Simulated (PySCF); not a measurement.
# (MgSe)4 ring (Mg4Se4): geometry, NMR shifts, electronic excitations, spin-spin couplings and core binding energies

Wanted: the NMR shifts, electronic excitations, spin-spin couplings and core binding energies of (MgSe)4 ring (Mg4Se4), by calculation.

Computed with PySCF 2.14.0, with density-fitted response routines of our own, on a single molecule in the gas phase. Atoms count from 0, in the outputs and in this text.

**1. The starting structure**

8 atoms, charge 0, multiplicity 1; geometry from: GFN2-xTB. The atoms were then displaced at random by about 0.03 Å, so the start is not that level's minimum.

Bonds of the start (Å): Mg0–Se1 2.48, Mg0–Se7 2.35, Se1–Mg2 2.38, Mg2–Se3 2.42, Se3–Mg4 2.29, Mg4–Se5 2.38, Se5–Mg6 2.39, Mg6–Se7 2.41.

**2. Optimising the geometry at PBE0-D3(BJ)/def2-SVP**

What the job is given:

```
{"job": {"xc": "PBE0", "basis": "def2-SVP", "d3": "d3bj", "grid": 1, "maxiter": 40, "shake": 0.03, "kind": "geom"}, "charge": 0, "multiplicity": 1}
Mg     0.086640    -0.570370    -2.437810
Se    -2.304210     0.099080    -2.520950
Mg    -2.440420     0.590520    -0.199220
Se    -2.230780     1.074440     2.161600
Mg    -0.029780     0.483610     2.419850
Se     2.277680    -0.094660     2.505400
Mg     2.398400    -0.628060     0.178510
Se     2.380690    -1.040230    -2.191090
```

Command:

```sh
$ OMP_NUM_THREADS=1 python probes_run.py task.json out
```

The driver reads the jobs from task.json and runs them one after another.

The log of the run:

```text
step   0  E = -10403.95793400  max force = 0.024357
step   1  E = -10403.96190743  max force = 0.006393
step   2  E = -10403.96224911  max force = 0.001401
step   3  E = -10403.96229246  max force = 0.001724
step   4  E = -10403.96185574  max force = 0.006070
step   5  E = -10403.96221179  max force = 0.003216
step   6  E = -10403.96216711  max force = 0.002942
step   7  E = -10403.96216211  max force = 0.000845
step   8  E = -10403.96217569  max force = 0.000567
step   9  E = -10403.96219281  max force = 0.000543
step  10  E = -10403.96220794  max force = 0.000553
step  11  E = -10403.96221754  max force = 0.000577
step  12  E = -10403.96222321  max force = 0.000601
step  13  E = -10403.96222454  max force = 0.000613
step  14  E = -10403.96222473  max force = 0.000619
step  15  E = -10403.96222460  max force = 0.000623
step  16  E = -10403.96222453  max force = 0.000625
step  17  E = -10403.96222448  max force = 0.000626
step  18  E = -10403.96222444  max force = 0.000627
step  19  E = -10403.96222439  max force = 0.000628
step  20  E = -10403.96222434  max force = 0.000628
step  21  E = -10403.96222429  max force = 0.000629
step  22  E = -10403.96222424  max force = 0.000630
step  23  E = -10403.96222419  max force = 0.000631
step  24  E = -10403.96222414  max force = 0.000631
step  25  E = -10403.96222408  max force = 0.000632
step  26  E = -10403.96222403  max force = 0.000633
step  27  E = -10403.96222397  max force = 0.000634
step  28  E = -10403.96222391  max force = 0.000635
step  29  E = -10403.96222385  max force = 0.000635
step  30  E = -10403.96222379  max force = 0.000636
step  31  E = -10403.96222373  max force = 0.000637
step  32  E = -10403.96222367  max force = 0.000637
step  33  E = -10403.96222361  max force = 0.000638
step  34  E = -10403.96222354  max force = 0.000639
step  35  E = -10403.96222348  max force = 0.000640
step  36  E = -10403.96222341  max force = 0.000640
step  37  E = -10403.96222335  max force = 0.000641
step  38  E = -10403.96222328  max force = 0.000641
step  39  E = -10403.96222321  max force = 0.000642
step  40  E = -10403.96222314  max force = 0.000643
optimisation not converged
```

It took 43 min on 1 thread of Arm Neoverse N1, shared host; peak memory 1.4 GiB.

Step by step: (not every step is listed) (the energy doesn't fall at every step)

| step | energy from step 0 (eV) | largest force component (eV/Å) |
| --- | --- | --- |
| 0 | 0.0000 | 1.2525 |
| 1 | -0.1081 | 0.3287 |
| 2 | -0.1174 | 0.0720 |
| 3 | -0.1186 | 0.0887 |
| 4 | -0.1067 | 0.3121 |
| 5 | -0.1164 | 0.1654 |
| 6 | -0.1152 | 0.1513 |
| 7 | -0.1151 | 0.0435 |
| 8 | -0.1154 | 0.0292 |
| 10 | -0.1163 | 0.0284 |
| 12 | -0.1167 | 0.0309 |
| 14 | -0.1168 | 0.0318 |
| 16 | -0.1168 | 0.0321 |
| 18 | -0.1167 | 0.0322 |
| 20 | -0.1167 | 0.0323 |
| 22 | -0.1167 | 0.0324 |
| 24 | -0.1167 | 0.0324 |
| 26 | -0.1167 | 0.0326 |
| 28 | -0.1167 | 0.0327 |
| 30 | -0.1167 | 0.0327 |
| 32 | -0.1167 | 0.0328 |
| 34 | -0.1167 | 0.0329 |
| 35 | -0.1167 | 0.0329 |
| 36 | -0.1167 | 0.0329 |
| 37 | -0.1167 | 0.0330 |
| 38 | -0.1167 | 0.0330 |
| 39 | -0.1167 | 0.0330 |
| 40 | -0.1167 | 0.0331 |

Close pairs (by a distance rule), those that changed most:

| bond | before (Å) | after (Å) | change (Å) |
| --- | --- | --- | --- |
| Se3–Mg4 | 2.294 | 2.410 | +0.116 |
| Mg0–Se1 | 2.484 | 2.405 | -0.080 |
| Mg0–Se7 | 2.355 | 2.407 | +0.053 |
| Se1–Mg2 | 2.377 | 2.406 | +0.029 |
| Mg4–Se5 | 2.380 | 2.408 | +0.027 |
| Se5–Mg6 | 2.390 | 2.410 | +0.020 |
| Mg2–Se3 | 2.419 | 2.408 | -0.011 |
| Mg6–Se7 | 2.405 | 2.414 | +0.009 |

The end geometry stands in the next job.

The optimisation stopped before it met its thresholds, so this geometry is not quite a stationary point, and what follows inherits that.

| at the end point | value |
| --- | --- |
| point group (found at 0.08 Å tolerance) | C2v |
| rotational constants (GHz, main isotopes) | 0.243, 0.227, 0.117 |
| dipole moment (D) | 0.07 |

**3. Shielding tensors: PBE0/pcSseg-1**

What the job is given:

```
{"job": {"kind": "nmr", "xc": "PBE0", "basis": "pcSseg-1"}, "charge": 0, "multiplicity": 1}
Mg     0.123219    -0.337992    -2.506810
Se    -2.152415     0.438957    -2.505119
Mg    -2.401879     0.671288    -0.123098
Se    -2.427651     0.860940     2.277639
Mg    -0.087640     0.324810     2.489799
Se     2.237152    -0.301244     2.470112
Mg     2.436849    -0.687302     0.099661
Se     2.410584    -1.055126    -2.285893
```

Method: GIAO PBE0/pcSseg-1 NMR shielding, non-relativistic, gas phase.

The log of the run:

```text
coarse grid: 54256 points
cycle   1  E = -10404.1688674619  dE = -3.256e+00  |g| = 1.295e+00  |ddm| = 3.779e+00
cycle   2  E = -10404.1312926934  dE =  3.757e-02  |g| = 7.335e-01  |ddm| = 2.084e+00
cycle   3  E = -10404.2563742889  dE = -1.251e-01  |g| = 4.393e-01  |ddm| = 1.747e+00
cycle   4  E = -10404.3178376983  dE = -6.146e-02  |g| = 5.450e-02  |ddm| = 5.908e-01
cycle   5  E = -10404.3180209809  dE = -1.833e-04  |g| = 7.822e-03  |ddm| = 3.498e-02
cycle   6  E = -10404.3180304262  dE = -9.445e-06  |g| = 2.474e-03  |ddm| = 1.091e-02
final grid: 98416 points
cycle   7  E = -10404.3179546151  dE = -1.307e-07  |g| = 2.848e-03  |ddm| = 6.252e-03
cycle   8  E = -10404.3179540005  dE =  6.146e-07  |g| = 3.594e-03  |ddm| = 6.779e-03
cycle   9  E = -10404.3179560284  dE = -2.028e-06  |g| = 3.195e-04  |ddm| = 3.831e-03
cycle  10  E = -10404.3179560544  dE = -2.603e-08  |g| = 5.775e-05  |ddm| = 4.252e-04
cycle  11  E = -10404.3179560549  dE = -5.421e-10  |g| = 1.634e-06  |ddm| = 6.005e-05
converged SCF energy = -10404.3179560549

GIAO shielding tensors (ppm)
atom      isotropic    diamagn.    paramagn.     s11        s22        s33       span
  0 Mg     433.031     713.007    -279.976    273.801    311.009    714.284    440.483
  1 Se    2612.218    3003.127    -390.909   2301.473   2650.780   2884.402    582.929
  2 Mg     433.497     712.992    -279.495    274.679    311.584    714.228    439.549
  3 Se    2601.662    3003.211    -401.549   2287.697   2619.484   2897.804    610.107
  4 Mg     433.870     712.949    -279.079    275.401    312.203    714.005    438.603
  5 Se    2609.973    3003.077    -393.104   2299.485   2646.276   2884.158    584.673
  6 Mg     434.359     712.927    -278.569    275.834    313.003    714.239    438.406
  7 Se    2599.790    3003.176    -403.386   2284.861   2616.445   2898.062    613.201
```

It took 2.5 min on 1 thread of Arm Neoverse N1, shared host; peak memory 1.5 GiB.

Shifts follow as δ = σ(reference) − σ, with reference shieldings (ppm) from runs at the same level and on the same kind of geometry: ⁷⁷Se Me2Se 1770. The references are single molecules in the gas phase. Atoms listed in one row are averaged.

| atoms | environment | σ (ppm) | δ (ppm) |
| --- | --- | --- | --- |
| Mg0, Mg2, Mg4, Mg6 | Mg bonded to 2 Se | 434 | – |
| Se1, Se3, Se5, Se7 | selenium bonded to 2 Mg | 2606 | -836 |

Charges from the same density, by scheme (e):

| atoms | Mulliken | IAO | Hirshfeld | ESP fit |
| --- | --- | --- | --- | --- |
| Mg0, Mg2, Mg4, Mg6 | 0.96 | 1.35 | 0.48 | 0.49 |
| Se1, Se3, Se5, Se7 | -0.96 | -1.35 | -0.48 | -0.49 |

Mayer bond orders: Mg0–Se1 0.79, Mg0–Se7 0.80, Se1–Mg2 0.79, Mg2–Se3 0.80, Se3–Mg4 0.80, Mg4–Se5 0.79, Se5–Mg6 0.79, Mg6–Se7 0.80.

Orbitals, density, ELF and potential are computed afterwards from the orbital file.

Frontier orbitals at PBE0/pcSseg-1, with the share of their density that lies nearest to each atom:

| orbital | energy (eV) | lies on |
| --- | --- | --- |
| HOMO | -6.57 | 4 Se atoms about 24 % each |
| LUMO | -2.46 | 4 Mg atoms about 14 % each; 4 Se atoms about 11 % each |

ELF in a plane through or near 8 of the atoms.

Values, 10 rows by 14 columns:
```
0.00 0.00 0.00 0.01 0.01 0.01 0.01 0.02 0.00 0.00 0.00 0.00 0.00 0.00
0.00 0.00 0.00 0.00 0.01 0.30 0.75 0.80 0.45 0.06 0.00 0.00 0.00 0.00
0.00 0.00 0.00 0.00 0.29 0.71 0.27 0.63 0.78 0.47 0.03 0.00 0.00 0.00
0.00 0.00 0.11 0.35 0.30 0.53 0.72 0.74 0.11 0.80 0.07 0.33 0.05 0.00
0.00 0.33 0.75 0.69 0.29 0.04 0.17 0.21 0.06 0.09 0.77 0.60 0.67 0.14
0.02 0.55 0.61 0.65 0.71 0.54 0.09 0.02 0.29 0.68 0.23 0.30 0.79 0.21
0.00 0.12 0.44 0.72 0.22 0.79 0.21 0.62 0.12 0.58 0.12 0.54 0.20 0.01
0.00 0.00 0.01 0.09 0.02 0.14 0.67 0.22 0.78 0.08 0.03 0.03 0.00 0.00
0.00 0.00 0.00 0.00 0.07 0.44 0.75 0.33 0.76 0.30 0.01 0.00 0.00 0.00
0.00 0.00 0.00 0.00 0.00 0.02 0.24 0.35 0.16 0.01 0.01 0.00 0.00 0.00
```
The map spans 12.1 Å across and 11.9 Å up, centred on the molecule. Atoms in the plane (x, y in Å): Mg0 (1.9, -1.7), Se1 (0.1, -3.3), Mg2 (-1.8, -1.8), Se3 (-3.5, -0.1), Mg4 (-1.9, 1.7), Se5 (-0.1, 3.3), Mg6 (1.8, 1.8), Se7 (3.5, 0.1).

On the surface of density 0.002 e/bohr³ the electrostatic potential runs from -0.92 V near Se1 to 4.54 V near Mg4.

**4. TDDFT and polarisability: wB97X-D/def2-SVPD**

The job, as its differences from that of step 3:

```diff
@@ -1,2 +1,2 @@
-{"job": {"kind": "nmr", "xc": "PBE0", "basis": "pcSseg-1"}, "charge": 0, "multiplicity": 1}
+{"job": {"kind": "uv", "xc": "wB97X-D", "basis": "def2-SVPD", "ip": false, "nstates": 10}, "charge": 0, "multiplicity": 1}
 Mg     0.123219    -0.337992    -2.506810
```

Level: TDDFT wB97X-D/def2-SVPD, vertical, gas phase, core orbitals frozen in the response.

The log of the run:

```text
coarse grid: 54256 points
cycle   1  E = -10405.5630723522  dE = -2.757e+00  |g| = 5.319e-01  |ddm| = 4.725e+00
cycle   2  E = -10405.6338585465  dE = -7.079e-02  |g| = 4.157e-01  |ddm| = 1.742e+00
cycle   3  E = -10405.7003329516  dE = -6.647e-02  |g| = 9.387e-02  |ddm| = 7.994e-01
cycle   4  E = -10405.7026176599  dE = -2.285e-03  |g| = 2.467e-02  |ddm| = 1.157e-01
cycle   5  E = -10405.7032197878  dE = -6.021e-04  |g| = 6.171e-03  |ddm| = 9.237e-02
cycle   6  E = -10405.7032570391  dE = -3.725e-05  |g| = 2.086e-03  |ddm| = 2.446e-02
cycle   7  E = -10405.7032605149  dE = -3.476e-06  |g| = 3.738e-04  |ddm| = 7.183e-03
final grid: 98416 points
cycle   8  E = -10405.7021398881  dE = -4.244e-07  |g| = 3.424e-04  |ddm| = 5.364e-03
cycle   9  E = -10405.7021399233  dE = -3.519e-08  |g| = 2.720e-04  |ddm| = 1.199e-03
cycle  10  E = -10405.7021399360  dE = -1.273e-08  |g| = 4.730e-05  |ddm| = 3.289e-04
cycle  11  E = -10405.7021399389  dE = -2.950e-09  |g| = 1.067e-05  |ddm| = 2.406e-04
cycle  12  E = -10405.7021399391  dE = -1.583e-10  |g| = 4.197e-06  |ddm| = 4.580e-05
converged SCF energy = -10405.7021399391

Static polarisability (au): isotropic 230.168, principal 168.784 258.597 263.123

Singlet excitations
state   eV       nm        f      main configurations
  1   3.4927    355.0   0.00001   H->L 0.89
  2   3.7054    334.6   0.00024   H-1->L 0.69, H-2->L 0.19
  3   3.7178    333.5   0.00026   H-2->L 0.67, H-1->L 0.19
  4   3.9981    310.1   0.09649   H-3->L 0.86
  5   4.2460    292.0   0.00005   H->L+1 0.74
  6   4.4076    281.3   0.00015   H-1->L+1 0.52, H->L+2 0.18, H-2->L+1 0.16
  7   4.4248    280.2   0.00021   H-2->L+1 0.52, H->L+3 0.17, H-1->L+1 0.16
  8   4.4778    276.9   0.00039   H-4->L 0.82
  9   4.6146    268.7   0.08741   H-3->L+1 0.64, H-1->L+2 0.11, H-2->L+3 0.10
 10   4.6539    266.4   0.00064   H-7->L 0.89

Triplet excitations (Tamm-Dancoff, eV): 3.3369 3.5435 3.5489 3.7832
```

It took 4.1 min on 1 thread of Arm Neoverse N1, shared host; peak memory 1.4 GiB.

The orbitals next to the gap, with their largest atomic shares:

| orbital | eV | atoms |
| --- | --- | --- |
| HOMO−3 | -8.97 | Se1 21 %, Se5 20 %, Se3 20 % |
| HOMO−2 | -8.70 | Se3 30 %, Se7 29 %, Se1 11 % |
| HOMO−1 | -8.70 | Se5 30 %, Se1 29 %, Se7 11 % |
| HOMO | -8.45 | Se7 20 %, Se3 20 %, Se5 19 % |
| LUMO | -1.14 | Mg6 15 %, Mg2 15 %, Mg0 15 % |
| LUMO+1 | -0.37 | Mg4 17 %, Mg6 17 %, Mg2 17 % |
| LUMO+2 | 0.17 | Mg2 18 %, Mg6 18 %, Mg0 17 % |

With each of the 10 states as a Gaussian band of 0.4 eV half-width at 1/e, the curve within the window shown has maxima at 303 nm (ε 4,400), 278 nm (ε 4,100) L/(mol cm). Beyond the last state computed it falls off for lack of states. The curve at chosen wavelengths:

```json
{"nm": "250", "ε (L/mol/cm)": "1758"}
{"nm": "257", "ε (L/mol/cm)": "2818"}
{"nm": "264", "ε (L/mol/cm)": "3652"}
{"nm": "271", "ε (L/mol/cm)": "4054"}
{"nm": "278", "ε (L/mol/cm)": "4131"}
{"nm": "286", "ε (L/mol/cm)": "4140"}
{"nm": "293", "ε (L/mol/cm)": "4236"}
{"nm": "300", "ε (L/mol/cm)": "4350"}
{"nm": "307", "ε (L/mol/cm)": "4332"}
{"nm": "314", "ε (L/mol/cm)": "4077"}
{"nm": "321", "ε (L/mol/cm)": "3585"}
{"nm": "328", "ε (L/mol/cm)": "2944"}
{"nm": "335", "ε (L/mol/cm)": "2265"}
{"nm": "343", "ε (L/mol/cm)": "1564"}
{"nm": "350", "ε (L/mol/cm)": "1070"}
{"nm": "357", "ε (L/mol/cm)": "700"}
{"nm": "364", "ε (L/mol/cm)": "441"}
{"nm": "371", "ε (L/mol/cm)": "269"}
{"nm": "378", "ε (L/mol/cm)": "159"}
{"nm": "385", "ε (L/mol/cm)": "92"}
{"nm": "392", "ε (L/mol/cm)": "52"}
{"nm": "400", "ε (L/mol/cm)": "27"}
{"nm": "407", "ε (L/mol/cm)": "15"}
{"nm": "414", "ε (L/mol/cm)": "8"}
{"nm": "421", "ε (L/mol/cm)": "4"}
{"nm": "428", "ε (L/mol/cm)": "2"}
```

Leading natural transition orbitals of singlet state 4: the hole lies on 4 Se atoms about 21 % each; the particle on 4 Mg atoms about 16 % each; 4 Se atoms about 9 % each.

Leading natural transition orbitals of singlet state 1: the hole lies on 4 Se atoms about 23 % each; the particle on 4 Mg atoms about 16 % each; 4 Se atoms about 9 % each.

Ground-state properties from the same run:

| property | computed |
| --- | --- |
| dipole moment (D) | 0.07 |
| polarisability (Å³) | 34.11 |
| HOMO–LUMO gap (eV) | 7.31 |
| −ε(HOMO) (eV) | 8.45 |

(Part 1 of 2 ends here.)
